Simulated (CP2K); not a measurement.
# GFN2-xTB run of CH5ClGe (SMILES [CH3][GeH2][Cl])

What is the energy difference between two shapes of CH5ClGe at GFN2-xTB? 

The calculation is run with CP2K 2026.2.

5 further runs of the same task are left out: 2 that didn't finish, 3 set aside as unsound or not needed.

## (1) Starting point

CH5ClGe has 8 atoms, charge 0, and is taken as a singlet. As SMILES, `[CH3][GeH2][Cl]`. The coordinates come from a PBE0-D4/def2-TZVP relaxation.

Bond lengths: C1–Ge2 1.940 Å, Ge2–Cl3 2.165 Å, C1–H4 1.090 Å, C1–H5 1.090 Å, C1–H6 1.092 Å, Ge2–H7 1.536 Å, Ge2–H8 1.536 Å. Some angles: C1–Ge2–Cl3 107.5°, C1–Ge2–H7 112.8°, C1–Ge2–H8 112.8°, Cl3–Ge2–H7 106.2°, Cl3–Ge2–H8 106.2°, Ge2–C1–H4 109.8°, Ge2–C1–H5 109.8°, Ge2–C1–H6 109.9°, H7–Ge2–H8 110.9°, H4–C1–H5 109.1°.

## (2) Energy and forces at GFN2-xTB

molecule.xyz

```xyz
8

C     -0.555000     0.817400    -0.373800
Ge     0.403000    -0.782100     0.161800
Cl     1.611700    -0.270600     1.883000
H      0.153800     1.604500    -0.630700
H     -1.187600     1.161200     0.444500
H     -1.180600     0.603500    -1.242400
H      1.379600    -1.278900    -0.914600
H     -0.532600    -1.912100     0.616400
```

gas.inp

```
&GLOBAL
    PROJECT_NAME gas
    RUN_TYPE ENERGY_FORCE
    PRINT_LEVEL MEDIUM
&END GLOBAL
&FORCE_EVAL
    METHOD Quickstep
    &DFT
        CHARGE 0
        MULTIPLICITY 1
        &QS
            METHOD XTB
            EPS_DEFAULT 1.0E-10
            &XTB
                GFN_TYPE TBLITE
                &TBLITE
                    METHOD GFN2
                &END TBLITE
                CHECK_ATOMIC_CHARGES F
            &END XTB
        &END QS
        ! no periodic images
        &POISSON
            PERIODIC NONE
            POISSON_SOLVER ANALYTIC
        &END POISSON
        ! SCF settings
        &SCF
            SCF_GUESS ATOMIC
            EPS_SCF 1.0E-07
            MAX_SCF 150
            ADDED_MOS 8
            &DIAGONALIZATION
                ALGORITHM STANDARD
            &END DIAGONALIZATION
            &MIXING
                METHOD DIRECT_P_MIXING
                ALPHA 0.4
            &END MIXING
            &SMEAR ON
                METHOD FERMI_DIRAC
                ELECTRONIC_TEMPERATURE [K] 300
            &END SMEAR
        &END SCF
        ! extra output
        &PRINT
            &MOMENTS
                PERIODIC F
                REFERENCE COM
                MAX_MOMENT 1
            &END MOMENTS
            &MO ON
                ENERGIES T
                OCCUPATION_NUMBERS T
                NDIGITS 6
                &EACH
                    QS_SCF 0
                &END EACH
                ADD_LAST NUMERIC
            &END MO
            &HIRSHFELD OFF
            &END HIRSHFELD
        &END PRINT
    &END DFT
    &SUBSYS
        &CELL
            ABC [angstrom] 12.8 13.5 13.1
            PERIODIC NONE
        &END CELL
        &TOPOLOGY
            COORD_FILE_NAME molecule.xyz
            COORD_FILE_FORMAT XYZ
            &CENTER_COORDINATES
            &END CENTER_COORDINATES
        &END TOPOLOGY
    &END SUBSYS
    &PRINT
        &FORCES ON
        &END FORCES
    &END PRINT
&END FORCE_EVAL
```

On the command line:

```bash
OMP_NUM_THREADS=1 cp2k.psmp gas.inp > gas.out
```

Output:

```text
CP2K| version string:                                       CP2K version 2026.2
 CP2K| Input file name                                                   gas.inp

 GLOBAL| Basis set file name                                           BASIS_SET
 GLOBAL| Potential file name                                           POTENTIAL
 GLOBAL| Coordinate file name                                       molecule.xyz
 GLOBAL| Method name                                                        CP2K
 GLOBAL| Project name                                                        gas
 GLOBAL| Run type                                                   ENERGY_FORCE
 GLOBAL| FFT library                                                       FFTW3
 GLOBAL| Diagonalization library                                       ScaLAPACK
 GLOBAL| Global print level                                               MEDIUM
 GLOBAL| Total number of message passing processes                             1
 GLOBAL| Number of threads for this process                                    1
 GLOBAL| CPU model name                                                  UNKNOWN

 CELL| Volume [angstrom^3]:                                          2263.680000
 CELL| Vector a [angstrom]:      12.800     0.000     0.000   |a| =    12.800000
 CELL| Vector b [angstrom]:       0.000    13.500     0.000   |b| =    13.500000
 CELL| Vector c [angstrom]:       0.000     0.000    13.100   |c| =    13.100000
 CELL| Angle (b,c), alpha [degree]:                                    90.000000
 CELL| Angle (a,c), beta  [degree]:                                    90.000000
 CELL| Angle (a,b), gamma [degree]:                                    90.000000
 CELL| Numerically orthorhombic:                                             YES
 CELL| Periodicity                                                          NONE

 GENERATE|  Preliminary Number of Bonds generated:                             0
 GENERATE|  Achieved consistency in connectivity generation.

                  #####   #####        #     #   #     #       #
                 #     # #     #      #    ##### #     #   # #####  ####
                 #     # #           #       #   ###   #       #   #    #
                 #     #  #####     #        #   #  #  #   #   #   ######
                 #   # #       #   #         #   #   # #   #   #   #
                 #    #  #     #  #          #   #  #  # # #   #    #   #
                  #### #  #####  #           #   ###   ##  #   #     ###

                                   GFN2-xTB
                                 Version 0.0

 xTB| Parameter file                                             xTB1_parameters
 xTB| Basis expansion STO-NG                                                   6
 xTB| Basis expansion STO-NG for Hydrogen                                      4
 xTB| Repulsive pair potential accuracy                               0.1000E-09
 xTB| Repulsive enhancement factor                                      0.000000
 xTB| Halogen interaction potential                                            T
 xTB| Halogen interaction potential cutoff radius                         20.000
 xTB| Nonbonded interactions                                                   F
 xTB| vdW potential type:                                              DFTD3(BJ)
 xTB| D3 Dispersion: Parameter                                         dftd3.dat
 xTB| Huckel constants ks kp kd                        1.850     2.250     2.000
 xTB| Huckel constants ksp k2sh                                  2.080     2.850
 xTB| Mataga-Nishimoto exponent                                            2.000
 xTB| Repulsion potential exponent                                         1.500
 xTB| Coordination number scaling kcn(s) kcn(p) kc     0.006    -0.003    -0.005
 xTB| Electronegativity scaling                                           -0.007
 xTB| Halogen potential scaling kxr kx2                          1.300     0.440
 xTB| SCC mixer:                                                       AUTO
 xTB| tblite accuracy:                                                 1.000E+00
 xTB| tblite SCC mixer damping:                                            0.400
 xTB| tblite SCC mixer iterations:                                           250
 xTB| tblite SCC mixer memory:                                               250
 xTB| tblite SCC mixer solver:                                         GVD
 xTB| tblite SCC mixer omega0:                                         1.000E-02
 xTB| tblite SCC mixer min weight:                                     1.000E+00
 xTB| tblite SCC mixer max weight:                                     1.000E+05
 xTB| tblite SCC mixer weight factor:                                  1.000E-02

 ATOMIC KIND INFORMATION

  1. Atomic kind: C                                     Number of atoms:       1

     Orbital Basis Set                                                 C _STO-4G

       Number of orbital shell sets:                                           2
       Number of orbital shells:                                               2
       Number of primitive Cartesian functions:                                8
       Number of Cartesian basis functions:                                    4
       Number of spherical basis functions:                                    4
       Norm type:                                                              3

     AE Potential information for                                         Carbon
       Gaussian exponent of the core charge distribution:               3.373250
       Electronic configuration (s p d ...):                       2   2   0   0

[... 102 lines left out ...]
 POISSON| Solver                                                        ANALYTIC
 POISSON| Periodicity                                                       NONE

 Extrapolation method: initial_guess

 Number of electrons:                                                         20
 Number of occupied orbitals:                                                 10
 Number of molecular orbitals:                                                27

 Number of orbital functions:                                                 27
 Number of independent orbital functions:                                     27

 SCF WAVEFUNCTION OPTIMIZATION

  Step     Update method      Time    Convergence         Total energy    Change
  ------------------------------------------------------------------------------
     1 TBLite/Diag 0.40E+00    0.0     0.46161815       -10.8735215949 -1.09E+01
     2 TBLite/Diag 0.40E+00    0.0     0.89760352       -10.8017992912  7.17E-02
     3 TBLite/Diag 0.40E+00    0.0     0.58184236       -11.2020646963 -4.00E-01
     4 TBLite/Diag 0.40E+00    0.0     0.05006308       -11.2034747933 -1.41E-03
     5 TBLite/Diag 0.40E+00    0.0     0.02066029       -11.2039987314 -5.24E-04
     6 TBLite/Diag 0.40E+00    0.0     0.00093950       -11.2040004926 -1.76E-06
     7 TBLite/Diag 0.40E+00    0.0     0.00093483       -11.2040045244 -4.03E-06
     8 TBLite/Diag 0.40E+00    0.0     0.00064207       -11.2040045874 -6.30E-08
     9 TBLite/Diag 0.40E+00    0.0     0.00058557       -11.2040047805 -1.93E-07
    10 TBLite/Diag 0.40E+00    0.0     0.00026265       -11.2040049107 -1.30E-07
    11 TBLite/Diag 0.40E+00    0.0     0.00002586       -11.2040049143 -3.57E-09
    12 TBLite/Diag 0.40E+00    0.0     0.00001414       -11.2040049149 -6.02E-10
    13 TBLite/Diag 0.40E+00    0.0     0.00000233       -11.2040049149 -1.83E-11
    14 TBLite/Diag 0.40E+00    0.0     0.00000181       -11.2040049149 -2.73E-12
    15 TBLite/Diag 0.40E+00    0.0     0.00000059       -11.2040049149 -2.63E-13
    16 TBLite/Diag 0.40E+00    0.0     0.00000012       -11.2040049149 -2.31E-14
    17 TBLite/Diag 0.40E+00    0.0     0.00000002       -11.2040049149 -1.07E-14

  *** SCF run converged in    17 steps ***

  Core Hamiltonian energy:                                    -11.27626573170779
  Repulsive potential energy:                                   0.07014214555694
  Electrostatic energy:                                         0.00607020054060
  Self-consistent dispersion energy:                           -0.00395377007898
  Non-self consistent dispersion energy:                        0.00000224081449
  Correction for halogen bonding:                               0.00000000000000
  Electronic entropic energy:                                  -0.00000000000000
  Fermi energy:                                                -0.18072071976382

  Total energy:                                               -11.20400491487475
  Total energy (extrapolated to T->0):                        -11.20400491487475

 MULLIKEN POPULATION ANALYSIS

  # Atom   Element   Kind        Atomic population                    Net charge
       1     C          1                 4.143986                     -0.143986
       2     Ge         2                 3.812043                      0.187957
       3     Cl         3                 7.201216                     -0.201216
[... 4 lines of this table left out ...]
       8     H          4                 1.011552                     -0.011552
 # Total charge                          20.000000                     -0.000000

 TB_DIPOLE| Dipole type                                             non-periodic
 TB_DIPOLE| Ref. Point [Bohr]      12.87694569      12.19450059      12.86390572
 TB_DIPOLE| Moment [a.u.]          -0.58343728       0.06187994      -0.70298314
 TB_DIPOLE| Moment [Debye]         -1.48294950       0.15728311      -1.78680475
 TB_DIPOLE| Derivative [a.u.]       0.00000000       0.00000000       0.00000000

 MO| EIGENVALUES AND OCCUPATION NUMBERS
 MO|
 MO|  Index      Eigenvalue [a.u.]        Eigenvalue [eV]             Occupation
 MO|      1              -1.040926             -28.325036               2.000000
 MO|      2              -0.641364             -17.452396               2.000000
 MO|      3              -0.588175             -16.005048               2.000000
[... 23 lines of this table left out ...]
 MO|     27               1.099255              29.912239               0.000000
 MO| Sum:                                                              20.000000
 MO| E(Fermi):           -0.180721 a.u.         -4.917661 eV
 MO| Band gap:            0.268965 a.u.          7.318922 eV

 ENERGY| Total FORCE_EVAL ( QS ) energy [hartree]            -11.204004914874755

 FORCES| Atomic forces [hartree/bohr]
 FORCES|   Atom     x               y               z               |f|
 FORCES|      1 -4.83947843E-03  4.63481870E-03 -4.08313854E-03   7.84691762E-03
 FORCES|      2  1.26735666E-02 -8.86069503E-03  1.21243622E-02   1.96502256E-02
 FORCES|      3 -6.90014654E-03 -3.31879628E-03 -9.98970493E-03   1.25865260E-02
[... 5 lines of this table left out ...]
 FORCES| Sum    -6.33174069E-17  3.59955121E-17 -2.60208521E-17
 FORCES| Total atomic force                                       7.73424570E-17

 MEMORY| Estimated peak process memory [MiB]                                 140

 -------------------------------------------------------------------------------
 ----                             MULTIGRID INFO                            ----
 -------------------------------------------------------------------------------
 total grid count     :          1122              cutoff [a.u.]            1.00

 -------------------------------------------------------------------------------
 -                                                                             -
 -                                T I M I N G                                  -
 -                                                                             -
 -------------------------------------------------------------------------------
 SUBROUTINE                       CALLS  ASD         SELF TIME        TOTAL TIME
                                MAXIMUM       AVERAGE  MAXIMUM  AVERAGE  MAXIMUM
 CP2K                                 1  1.0    0.003    0.003    0.043    0.043
 qs_forces                            1  2.0    0.000    0.000    0.035    0.035
 qs_energies                          1  3.0    0.000    0.000    0.033    0.033
 scf_env_do_scf                       1  4.0    0.000    0.000    0.028    0.028
 scf_env_do_scf_inner_loop           17  5.0    0.003    0.003    0.028    0.028
 qs_scf_new_mos                      17  6.0    0.000    0.000    0.019    0.019
 cp_dbcsr_plus_fm_fm_t               19  7.9    0.000    0.000    0.012    0.012
 calculate_dm_sparse                 18  7.0    0.000    0.000    0.011    0.011
 dbcsr_multiply_generic              19  8.9    0.001    0.001    0.009    0.009
 rebuild_ks_matrix                   18  6.8    0.000    0.000    0.005    0.005
 build_tblite_ks_matrix              18  7.8    0.004    0.004    0.005    0.005
 make_m2s                            38  9.9    0.000    0.000    0.004    0.004
 qs_ks_update_qs_env                 17  6.0    0.000    0.000    0.004    0.004
 copy_dbcsr_to_fm                    35  7.4    0.000    0.000    0.004    0.004
 qs_diis_b_step                      16  7.0    0.000    0.000    0.004    0.004
 -------------------------------------------------------------------------------

 -------------------------------------------------------------------------------
```

Run time: 0.28 s. Hardware: 1 thread of Arm Neoverse V1, shared host.

(Continued in part 2 of 2.)
